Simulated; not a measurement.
# 64-atom supercell of rocksalt AgCl, part 3 of 3

PAW. Earlier steps stand in the parts before.

### Step 4. Single point with r²SCAN

Input file in.yaml:

```yaml
crystal:
  lattice:
    - [10.895498, 0.000000, 0.000000]
    - [0.000000, 10.895498, 0.000000]
    - [0.000000, 0.000000, 10.895498]
  atoms:
    - { symbol: Cl, position: [0.250000, 0.000000, 0.000000] }
    - { symbol: Cl, position: [0.250000, 0.000000, 0.500000] }
    - { symbol: Cl, position: [0.250000, 0.500000, 0.000000] }
    - { symbol: Cl, position: [0.250000, 0.500000, 0.500000] }
    - { symbol: Cl, position: [0.750000, 0.000000, 0.000000] }
    - { symbol: Cl, position: [0.750000, 0.000000, 0.500000] }
    - { symbol: Cl, position: [0.750000, 0.500000, 0.000000] }
    - { symbol: Cl, position: [0.750000, 0.500000, 0.500000] }
    - { symbol: Cl, position: [0.000000, 0.250000, 0.000000] }
    - { symbol: Cl, position: [0.000000, 0.250000, 0.500000] }
    - { symbol: Cl, position: [0.000000, 0.750000, 0.000000] }
    - { symbol: Cl, position: [0.000000, 0.750000, 0.500000] }
    - { symbol: Cl, position: [0.500000, 0.250000, 0.000000] }
    - { symbol: Cl, position: [0.500000, 0.250000, 0.500000] }
    - { symbol: Cl, position: [0.500000, 0.750000, 0.000000] }
    - { symbol: Cl, position: [0.500000, 0.750000, 0.500000] }
    - { symbol: Cl, position: [0.000000, 0.000000, 0.250000] }
    - { symbol: Cl, position: [0.000000, 0.000000, 0.750000] }
    - { symbol: Cl, position: [0.000000, 0.500000, 0.250000] }
    - { symbol: Cl, position: [0.000000, 0.500000, 0.750000] }
    - { symbol: Cl, position: [0.500000, 0.000000, 0.250000] }
    - { symbol: Cl, position: [0.500000, 0.000000, 0.750000] }
    - { symbol: Cl, position: [0.500000, 0.500000, 0.250000] }
    - { symbol: Cl, position: [0.500000, 0.500000, 0.750000] }
    - { symbol: Cl, position: [0.250000, 0.250000, 0.250000] }
    - { symbol: Cl, position: [0.250000, 0.250000, 0.750000] }
    - { symbol: Cl, position: [0.250000, 0.750000, 0.250000] }
    - { symbol: Cl, position: [0.250000, 0.750000, 0.750000] }
    - { symbol: Cl, position: [0.750000, 0.250000, 0.250000] }
    - { symbol: Cl, position: [0.750000, 0.250000, 0.750000] }
    - { symbol: Cl, position: [0.750000, 0.750000, 0.250000] }
    - { symbol: Cl, position: [0.750000, 0.750000, 0.750000] }
    - { symbol: Ag, position: [0.000000, 0.000000, 0.000000] }
    - { symbol: Ag, position: [0.000000, 0.000000, 0.500000] }
    - { symbol: Ag, position: [0.000000, 0.500000, 0.000000] }
    - { symbol: Ag, position: [0.000000, 0.500000, 0.500000] }
    - { symbol: Ag, position: [0.500000, 0.000000, 0.000000] }
    - { symbol: Ag, position: [0.500000, 0.000000, 0.500000] }
    - { symbol: Ag, position: [0.500000, 0.500000, 0.000000] }
    - { symbol: Ag, position: [0.500000, 0.500000, 0.500000] }
    - { symbol: Ag, position: [0.250000, 0.250000, 0.000000] }
    - { symbol: Ag, position: [0.250000, 0.250000, 0.500000] }
    - { symbol: Ag, position: [0.250000, 0.750000, 0.000000] }
    - { symbol: Ag, position: [0.250000, 0.750000, 0.500000] }
    - { symbol: Ag, position: [0.750000, 0.250000, 0.000000] }
    - { symbol: Ag, position: [0.750000, 0.250000, 0.500000] }
    - { symbol: Ag, position: [0.750000, 0.750000, 0.000000] }
    - { symbol: Ag, position: [0.750000, 0.750000, 0.500000] }
    - { symbol: Ag, position: [0.250000, 0.000000, 0.250000] }
    - { symbol: Ag, position: [0.250000, 0.000000, 0.750000] }
    - { symbol: Ag, position: [0.250000, 0.500000, 0.250000] }
    - { symbol: Ag, position: [0.250000, 0.500000, 0.750000] }
    - { symbol: Ag, position: [0.750000, 0.000000, 0.250000] }
    - { symbol: Ag, position: [0.750000, 0.000000, 0.750000] }
    - { symbol: Ag, position: [0.750000, 0.500000, 0.250000] }
    - { symbol: Ag, position: [0.750000, 0.500000, 0.750000] }
    - { symbol: Ag, position: [0.000000, 0.250000, 0.250000] }
    - { symbol: Ag, position: [0.000000, 0.250000, 0.750000] }
    - { symbol: Ag, position: [0.000000, 0.750000, 0.250000] }
    - { symbol: Ag, position: [0.000000, 0.750000, 0.750000] }
    - { symbol: Ag, position: [0.500000, 0.250000, 0.250000] }
    - { symbol: Ag, position: [0.500000, 0.250000, 0.750000] }
    - { symbol: Ag, position: [0.500000, 0.750000, 0.250000] }
    - { symbol: Ag, position: [0.500000, 0.750000, 0.750000] }
  symmetry: { detect: false }
kpoints:
  mp_grid: { grid: [1, 1, 1], shift: [0.25, 0.25, 0.25] }
hamiltonian:
  xc: r2scan
scf:
  occupations: { method: fermi_dirac, width: 0.01 }
output:
  forces: true
  eigenvalues: true
  populations: true
  eigenstates: { kpoints: [[0.25, 0.25, 0.25]], e_range: [-6.0, 6.0], localisation: true }
```

Command:

```bash
> dft run in.yaml --threads 2 --pin off --max-ram 30400MiB --runs-dir r --events-out ev --progress --plain --backend cuda --devices 0, --max-vram 18GiB
```

The log of the run:

```text
Pseudopotentials: kind: paw
Functional definition: r2SCAN
  parameter k0 = 0.174
  parameter k1 = 0.065
  parameter a1 = 4.9479
  exchange = r2scan_x(k0 = k0, k1 = k1, a1 = a1)
  correlation = r2scan_c
Crystal: 64 atoms, lattice volume = 1293.425 Å³
Basis set: ecut = 500 eV, 32795 PW (Γ), exchange–correlation on 320×320×320 points (64 copies of the dense FFT grid, shifted against one another)
Bands: 500, of which v1, the nominal top of the filled ones, is band 416 counted from 1 (415 counted from 0)
Symmetry: 1 space group operations
k-points: 1
Non-local potential: Cl, projectors of the file, l = 0: 2, l = 1: 2, l = 2: 2
Non-local potential: Ag, projectors of the file, l = 0: 3, l = 1: 2, l = 2: 2, l = 3: 1
PAW form: soft (Blöchl's): semilocal exchange-correlation on the pseudo side does not see the compensation charge
PAW frozen core: Cl, regenerated for the run's functional (the file was generated under x = pbe(κ = 0.804, μ = 0.2195149727645171), c = pbe(β = 0.06672455060314922))
PAW frozen core: Ag, regenerated for the run's functional (the file was generated under x = pbe(κ = 0.804, μ = 0.2195149727645171), c = pbe(β = 0.06672455060314922))
PAW one-centre angular grid: Cl, 302 points (default); XC on 160 Gauss nodes
PAW one-centre angular grid: Ag, 590 points (default); XC on 160 Gauss nodes
Initial density: superposition of atomic densities (neutral atoms: chi_scale 0, normalization atom), corrected by the library's trained network
Initial wavefunctions: pseudopotential atomic-orbital guess
Functional: x = r2scan, c = r2scan; τ floored in thin density (d = 2e-4 eV/Å³)
SCF iter   1: F=—  HF=-278039.174455 eV  |F-HF|=—  |Δ(HF+E_count)|=         —  Δρ=7.89e-3  dr2=5.77e-1  dr2_τ=1.70e-1  ethr=1.77e-3  ⟨swp⟩=6.0  Hψ=1796  notcnv=0  defer=2
preconditioner: auto → Resta (q_TF=auto, 2.535 Å⁻¹)  ε∞=6.2  [insulator: Δε(μ)=2.496 eV  Ē_g=10.882 eV  σ=0.010 eV  W_gap=1.00  n_scr=364 (ndim 8)  ℏωp=24.8 eV  f_vac=0.022  D(μ)=0.00/eV (n_scr^D=0)  ε∞_Penn≈6.2]
SCF iter   2: F=—  HF=-278039.244379 eV  |F-HF|=—  |Δ(HF+E_count)|=   6.99e-2  Δρ=4.13e-3  dr2=1.06e-1  dr2_τ=1.89e-2  ethr=6.94e-5  ⟨swp⟩=3.0  Hψ=740  notcnv=0  defer=77
SCF iter   3: F=—  HF=-278039.257344 eV  |F-HF|=—  |Δ(HF+E_count)|=   1.30e-2  Δρ=1.18e-3  dr2=1.11e-2  dr2_τ=7.72e-4  ethr=1.28e-5  ⟨swp⟩=3.0  Hψ=690  notcnv=0  defer=77
SCF iter   4: F=—  HF=-278039.264301 eV  |F-HF|=—  |Δ(HF+E_count)|=   6.96e-3  Δρ=1.80e-4  dr2=3.41e-4  dr2_τ=3.05e-5  ethr=1.33e-6  ⟨swp⟩=2.0  Hψ=599  notcnv=0  defer=77
SCF iter   5: F=—  HF=-278039.251378 eV  |F-HF|=—  |Δ(HF+E_count)|=   1.29e-2  Δρ=3.68e-5  dr2=1.89e-5  dr2_τ=1.86e-6  ethr=4.09e-8  ⟨swp⟩=2.0  Hψ=659  notcnv=0  defer=77
SCF iter   6: F=—  HF=-278039.258014 eV  |F-HF|=—  |Δ(HF+E_count)|=   6.64e-3  Δρ=9.41e-6  dr2=1.09e-6  dr2_τ=1.21e-7  ethr=2.27e-9  ⟨swp⟩=2.0  Hψ=711  notcnv=0  defer=77
SCF iter   7: F=-278039.258014 eV  HF=-278039.258014 eV  |F-HF|=7.57e-10  |Δ(HF+E_count)|=   3.01e-7  Δρ=2.27e-6  dr2=4.16e-8  dr2_τ=3.75e-9  ethr=1.20e-11  ⟨swp⟩=10.0  Hψ=2586  notcnv=0
SCF 1 converged in 7 iterations: F = -278039.258014 eV  dr2 = 4.16e-8
NSCF: frozen V_eff on 1 k-points
SCF converged after 7 iterations
Free energy (F): -278039.258014 eV
Harris-Foulkes:  -278039.258014 eV  (|F-HF|=7.57e-10)
Internal energy: -278039.258014 eV  (E = F + TS)
E sigma→0 (E₀):  -278039.258014 eV
Fermi energy:    9.716032 eV
--- Per-component energies (eV) ---
  E_band       = -11634.416344
  E_kinetic    = 22103.768166
  E_local      = -100252.548228  (includes V_loc(G=0)·N_el)
  E_nonlocal   = 3654.485642
  E_hartree    = 44197.791126
  E_xc         = -8992.593352
  E_vxc        = -12635.897045  (∫ρ·V_xc dr)
  E_paw        = -146970.885976  (= ΣΔE_a)
  E_vpaw       = -13714.187950  (= ΣTr[D̂ρ^β])
  E_aug_tail   = 0.003720  (compensation charges beyond the density's cutoff)
  E_vtau       = 814.332272  (kinetic-family band-sum trace: ∫τ·v_τ [+ j·A + Jᵃ·Aᵃ] dr)
  E_ewald      = -91758.616150
  E_core_change = -20.662961  (= ΣΔE_core)
  E_smearing   = -0.000000  (= −TS)
  E_closure    = -0.000000  (closes the sum)
  Σ components = -278039.258014   (vs F -278039.258014, Δ=0.00e0)
--- Forces (eV/Å), atoms counted from 1 ---
  atom   1  Cl    -0.00000076     0.00000076     0.00000053
  atom   2  Cl     0.00000107     0.00000094    -0.00000059
  atom   3  Cl     0.00000235    -0.00000096    -0.00000021
  atom   4  Cl    -0.00000016    -0.00000099     0.00000028
  atom   5  Cl     0.00000025     0.00000064    -0.00000078
  atom   6  Cl    -0.00000115    -0.00000080     0.00000086
  atom   7  Cl    -0.00000244    -0.00000085    -0.00000050
  atom   8  Cl     0.00000008     0.00000079     0.00000035
  atom   9  Cl    -0.00000022    -0.00000179    -0.00000167
  atom  10  Cl     0.00000063     0.00000057     0.00000156
  atom  11  Cl    -0.00000024     0.00000169     0.00000011
  atom  12  Cl    -0.00000102    -0.00000061    -0.00000031
  atom  13  Cl     0.00000010     0.00000124     0.00000157
  atom  14  Cl    -0.00000084    -0.00000081    -0.00000187
  atom  15  Cl     0.00000021    -0.00000111    -0.00000106
  atom  16  Cl     0.00000087     0.00000079     0.00000127
  atom  17  Cl     0.00000102    -0.00000062    -0.00000122
  atom  18  Cl    -0.00000032     0.00000138     0.00000082
  atom  19  Cl    -0.00000072     0.00000047     0.00000126
  atom  20  Cl    -0.00000096    -0.00000140    -0.00000128
  atom  21  Cl    -0.00000115     0.00000187     0.00000050
  atom  22  Cl     0.00000011    -0.00000093    -0.00000054
  atom  23  Cl     0.00000066    -0.00000207    -0.00000145
  atom  24  Cl     0.00000103     0.00000082     0.00000129
  atom  25  Cl     0.00000260    -0.00000133     0.00000001
  atom  26  Cl    -0.00000083    -0.00000027    -0.00000022
  atom  27  Cl    -0.00000004     0.00000114     0.00000012
  atom  28  Cl     0.00000128     0.00000016     0.00000002
  atom  29  Cl    -0.00000260     0.00000059    -0.00000069
  atom  30  Cl     0.00000075     0.00000022     0.00000068
  atom  31  Cl    -0.00000030    -0.00000081     0.00000065
  atom  32  Cl    -0.00000130    -0.00000047    -0.00000093
  atom  33  Ag     0.00000005     0.00000002     0.00000012
  atom  34  Ag    -0.00000002    -0.00000014     0.00000003
  atom  35  Ag     0.00000081     0.00000066     0.00000050
  atom  36  Ag     0.00000017    -0.00000002     0.00000026
  atom  37  Ag     0.00000015    -0.00000043    -0.00000043
  atom  38  Ag     0.00000018     0.00000026     0.00000023
  atom  39  Ag    -0.00000080     0.00000017    -0.00000014
  atom  40  Ag    -0.00000001     0.00000012    -0.00000045
  atom  41  Ag    -0.00000036     0.00000080     0.00000002
  atom  42  Ag    -0.00000024     0.00000003     0.00000017
  atom  43  Ag    -0.00000083    -0.00000044     0.00000003
  atom  44  Ag    -0.00000039    -0.00000052     0.00000037
  atom  45  Ag     0.00000060    -0.00000007     0.00000027
  atom  46  Ag     0.00000003    -0.00000006    -0.00000037
  atom  47  Ag     0.00000068     0.00000040     0.00000029
  atom  48  Ag     0.00000075     0.00000035    -0.00000032
  atom  49  Ag    -0.00000076    -0.00000070     0.00000029
  atom  50  Ag    -0.00000017    -0.00000051     0.00000006
  atom  51  Ag    -0.00000053     0.00000064     0.00000029
  atom  52  Ag     0.00000014     0.00000063    -0.00000014
  atom  53  Ag     0.00000046    -0.00000018     0.00000030
  atom  54  Ag     0.00000003     0.00000020    -0.00000015
  atom  55  Ag     0.00000070     0.00000011    -0.00000016
  atom  56  Ag     0.00000053    -0.00000007    -0.00000011
  atom  57  Ag     0.00000023     0.00000010     0.00000027
  atom  58  Ag    -0.00000020     0.00000008     0.00000001
  atom  59  Ag    -0.00000013    -0.00000054     0.00000016
  atom  60  Ag     0.00000059    -0.00000008     0.00000059
  atom  61  Ag     0.00000023     0.00000045     0.00000024
  atom  62  Ag     0.00000022    -0.00000043    -0.00000035
  atom  63  Ag     0.00000010     0.00000034    -0.00000008
  atom  64  Ag    -0.00000038     0.00000050     0.00000000
  max |Σ_I F_I| component: 3.73e-7 eV/Å
--- Band table (eV) ---
  k-point 0: bands = ["-83.5207", "-83.5207", "-83.5207", "-83.5207", "-83.5207", "-83.5207", "-83.5206", "-83.5206", "-83.5206", "-83.5206", "-83.5206", "-83.5206", "-83.5206", "-83.5206", "-83.5206", "-83.5206", "-83.5206", "-83.5206", "-83.5206", "-83.5206", "-83.5206", "-83.5206", "-83.5206", "-83.5206", "-83.5206", "-83.5206", "-83.5206", "-83.5206", "-83.5206", "-83.5206", "-83.5206", "-83.5205", "-46.2119", "-46.2117", "-46.2117", "-46.2117", "-46.2112", "-46.2112", "-46.2112", "-46.2111", "-46.2111", "-46.2111", "-46.2110", "-46.2110", "-46.2110", "-46.2110", "-46.2110", "-46.2110", "-46.2110", "-46.2110", "-46.2110", "-46.2107", "-46.2107", "-46.2106", "-46.2106", "-46.2106", "-46.2106", "-46.2104", "-46.2104", "-46.2104", "-46.2098", "-46.2098", "-46.2098", "-46.2098", "-46.2098", "-46.2098", "-46.2098", "-46.2098", "-46.2098", "-46.2093", "-46.2093", "-46.2093", "-46.2093", "-46.2093", "-46.2093", "-46.2093", "-46.2093", "-46.2093", "-46.2093", "-46.2093", "-46.2093", "-46.2091", "-46.2090", "-46.2090", "-46.2090", "-46.2090", "-46.2090", "-46.2090", "-46.2090", "-46.2090", "-46.2090", "-46.2089", "-46.2089", "-46.2089", "-46.2088", "-46.2088", "-46.2088", "-46.2088", "-46.2088", "-46.2088", "-46.2087", "-46.2087", "-46.2087", "-46.2087", "-46.2087", "-46.2087", "-46.2086", "-46.2086", "-46.2086", "-46.2084", "-46.2084", "-46.2084", "-46.2083", "-46.2083", "-46.2083", "-46.2081", "-46.2081", "-46.2081", "-46.2079", "-46.2079", "-46.2079", "-46.2079", "-46.2079", "-46.2077", "-46.2077", "-46.2077", "-46.2075", "-46.2075", "-7.3464", "-7.1933", "-7.1933", "-7.1933", "-7.0714", "-7.0714", "-7.0714", "-7.0046", "-7.0046", "-7.0046", "-6.9842", "-6.9340", "-6.9340", "-6.9340", "-6.9340", "-6.9339", "-6.9339", "-6.9020", "-6.9020", "-6.9020", "-6.8964", "-6.8964", "-6.8964", "-6.8756", "-6.8756", "-6.8756", "-6.8658", "-6.8658", "-6.8658", "-6.8658", "-6.8658", "-6.8658", "3.1557", "3.1557", "3.1557", "3.2798", "3.4726", "3.4726", "3.4726", "3.4726", "3.4726", "3.4726", "3.4856", "3.4856", "3.4856", "3.6220", "3.6220", "3.6220", "3.7019", "3.7019", "3.7019", "3.8602", "3.8602", "3.8602", "3.8706", "3.8706", "3.8706", "3.8706", "3.8706", "3.8706", "4.0814", "4.0814", "4.0814", "4.1186", "4.1186", "4.1186", "4.2056", "4.2056", "4.2056", "4.2074", "4.2074", "4.2074", "4.2074", "4.2074", "4.2074", "4.2275", "4.2275", "4.2275", "4.2346", "4.2346", "4.2346", "4.2349", "4.2349", "4.2349", "4.2349", "4.2349", "4.2349", "4.2448", "4.2448", "4.3358", "4.3358", "4.3358", "4.4552", "4.4552", "4.4552", "4.4552", "4.4552", "4.4552", "4.5137", "4.5137", "4.5137", "4.5137", "4.5137", "4.5137", "4.7279", "4.7279", "4.7279", "4.7807", "4.7807", "4.7807", "4.8274", "4.8274", "4.8274", "4.9437", "4.9437", "4.9437", "4.9479", "4.9479", "4.9479", "4.9901", "4.9901", "4.9901", "5.0647", "5.0647", "5.0647", "5.2357", "5.2882", "5.2882", "5.9441", "5.9441", "5.9441", "5.9832", "5.9832", "5.9832", "6.0695", "6.0695", "6.0695", "6.1107", "6.1107", "6.2633", "6.2633", "6.2633", "6.2757", "6.2757", "6.2757", "6.2870", "6.2870", "6.2870", "6.2870", "6.2870", "6.2870", "6.3066", "6.3066", "6.3066", "6.3066", "6.3066", "6.3066", "6.3657", "6.3664", "6.3664", "6.3664", "6.3875", "6.3875", "6.3875", "6.3916", "6.3916", "6.3916", "6.3966", "6.3966", "6.4218", "6.4218", "6.4218", "6.4539", "6.4539", "6.4539", "6.4710", "6.4710", "6.4710", "6.4710", "6.4710", "6.4710", "6.4751", "6.4751", "6.4751", "6.5129", "6.5129", "6.5129", "6.5129", "6.5129", "6.5129", "6.5424", "6.5424", "6.5424", "6.6146", "6.6146", "6.6146", "6.6423", "6.6423", "6.6423", "6.6742", "6.6742", "6.6742", "6.6742", "6.6742", "6.6742", "6.6903", "6.6903", "6.6903", "6.7275", "6.7281", "6.7281", "6.7281", "6.7524", "6.7524", "6.7524", "6.7524", "6.7524", "6.7524", "6.7525", "6.7525", "6.7525", "6.7788", "6.7788", "6.7788", "6.8339", "6.8339", "6.8339", "6.9902", "6.9902", "6.9985", "6.9985", "6.9985", "7.0068", "7.0068", "7.0068", "7.0068", "7.0068", "7.0068", "7.0380", "7.0380", "7.0380", "7.0928", "7.0928", "7.0928", "7.3127", "7.3127", "7.3127", "7.3173", "7.3173", "7.3173", "7.3173", "7.3173", "7.3173", "7.3660", "7.3660", "7.3660", "7.5997", "7.5998", "7.5998", "7.6103", "7.6103", "7.6103", "7.6103", "7.6103", "7.6103", "7.7005", "7.7005", "7.7005", "8.3122", "8.3122", "8.3122", "8.3228", "8.3228", "8.3228", "8.3228", "8.3228", "8.3228", "8.3580", "8.3580", "8.3580", "8.4163", "8.4163", "8.4164", "8.4723", "8.4723", "8.4723", "8.4869", "8.4869", "10.9352", "12.1162", "12.1162", "12.1162", "12.3515", "12.3515", "12.3515", "12.9781", "12.9781", "12.9781", "13.1559", "13.1559", "13.1559", "13.1920", "13.3363", "13.3363", "13.3363", "13.3363", "13.3363", "13.3363", "13.8822", "13.8822", "13.8822", "13.9953", "13.9953", "13.9953", "13.9953", "13.9953", "13.9953", "14.1135", "14.1135", "14.1135", "15.2332", "15.2332", "15.2332", "15.3013", "15.3013", "15.3013", "15.3618", "15.3618", "15.3618", "15.3618", "15.3618", "15.3618", "16.2788", "16.3476", "16.3476", "16.3476", "16.3476", "16.3476", "16.3476", "16.3689", "16.3689", "16.3689", "16.4543", "16.4543", "16.4543", "16.8829", "16.8829", "16.8829", "17.1464", "17.1464", "17.1464", "17.1464", "17.1464", "17.1464", "17.2373", "17.2373", "17.2373", "17.2812", "17.2812", "17.2812", "17.2812", "17.2812", "17.2812", "17.3035", "17.3035", "17.3035", "17.3084", "17.3084", "17.3258", "17.3258", "17.3258", "17.3891"]
--- Löwdin populations: 64 sites ---
  site symbol       q [e]
     0     Cl      7.5199
     1     Cl      7.5199
     2     Cl      7.5199
     3     Cl      7.5199
     4     Cl      7.5199
     5     Cl      7.5199
     6     Cl      7.5199
     7     Cl      7.5199
     8     Cl      7.5199
     9     Cl      7.5199
    10     Cl      7.5199
    11     Cl      7.5199
    12     Cl      7.5199
    13     Cl      7.5199
    14     Cl      7.5199
    15     Cl      7.5199
    16     Cl      7.5199
    17     Cl      7.5199
    18     Cl      7.5199
    19     Cl      7.5199
    20     Cl      7.5199
    21     Cl      7.5199
    22     Cl      7.5199
    23     Cl      7.5199
    24     Cl      7.5199
    25     Cl      7.5199
    26     Cl      7.5199
    27     Cl      7.5199
    28     Cl      7.5199
    29     Cl      7.5199
    30     Cl      7.5199
    31     Cl      7.5199
    32     Ag     18.4003
    33     Ag     18.4003
    34     Ag     18.4003
    35     Ag     18.4003
    36     Ag     18.4003
    37     Ag     18.4003
    38     Ag     18.4003
    39     Ag     18.4003
    40     Ag     18.4003
    41     Ag     18.4003
    42     Ag     18.4003
    43     Ag     18.4003
    44     Ag     18.4003
    45     Ag     18.4003
    46     Ag     18.4003
    47     Ag     18.4003
    48     Ag     18.4003
    49     Ag     18.4003
    50     Ag     18.4003
    51     Ag     18.4003
    52     Ag     18.4003
    53     Ag     18.4003
    54     Ag     18.4003
    55     Ag     18.4003
    56     Ag     18.4003
    57     Ag     18.4003
    58     Ag     18.4003
    59     Ag     18.4003
    60     Ag     18.4003
    61     Ag     18.4003
    62     Ag     18.4003
    63     Ag     18.4003
  spilling = 0.003069 (of n_electrons = 832.000000)
```

Run time: 46 s. Hardware: 1 × NVIDIA H100 80GB HBM3 with 2 threads of AMD EPYC 7R13, shared host; peak host memory 3.9 GiB.

At the single k point (¼, ¼, ¼) the filled levels end at 8.487 eV and the empty ones begin at 10.935 eV, a spacing of 2.45 eV.

Frontier states and how far they spread:

```
level (eV)  spin  filling  atoms sharing it  main element  its share  largest atom
     -0.07  both     2.00              49.6            Ag       0.58             –
     -0.07  both     2.00              50.4            Ag       0.58             –
     -0.01  both     2.00              54.9            Ag       0.54             –
     -0.01  both     2.00              56.3            Ag       0.54             –
     -0.01  both     2.00              58.5            Ag       0.54             –
      0.00  both     2.00              63.4            Ag       0.55             –
      0.00  both     2.00              63.4            Ag       0.55             –
      2.45  both     0.00              62.9            Ag       0.56             –
```

### Step 5. What came out

What follows sums up all 3 parts.

```
 level           time  top filled to lowest empty (eV)  energy (eV/atom)  pressure (GPa)
PBEsol     42 s (GPU)                             1.74        -4291.9025           -0.01
 HSE06  2.5 min (GPU)                             3.38        -4337.5100               -
r²SCAN     46 s (GPU)                             2.45        -4344.3634               -
```

At the same k points, PBEsol gives a spacing 1.64 eV smaller and r²SCAN gives a spacing 0.93 eV smaller than the 3.38 eV of HSE06. Exact exchange costs time: HSE06 ran about 3.6 times as long as PBEsol on the same kind of device. With one k point the spacing samples only the states that fold onto it, so it can exceed the gap over the zone.
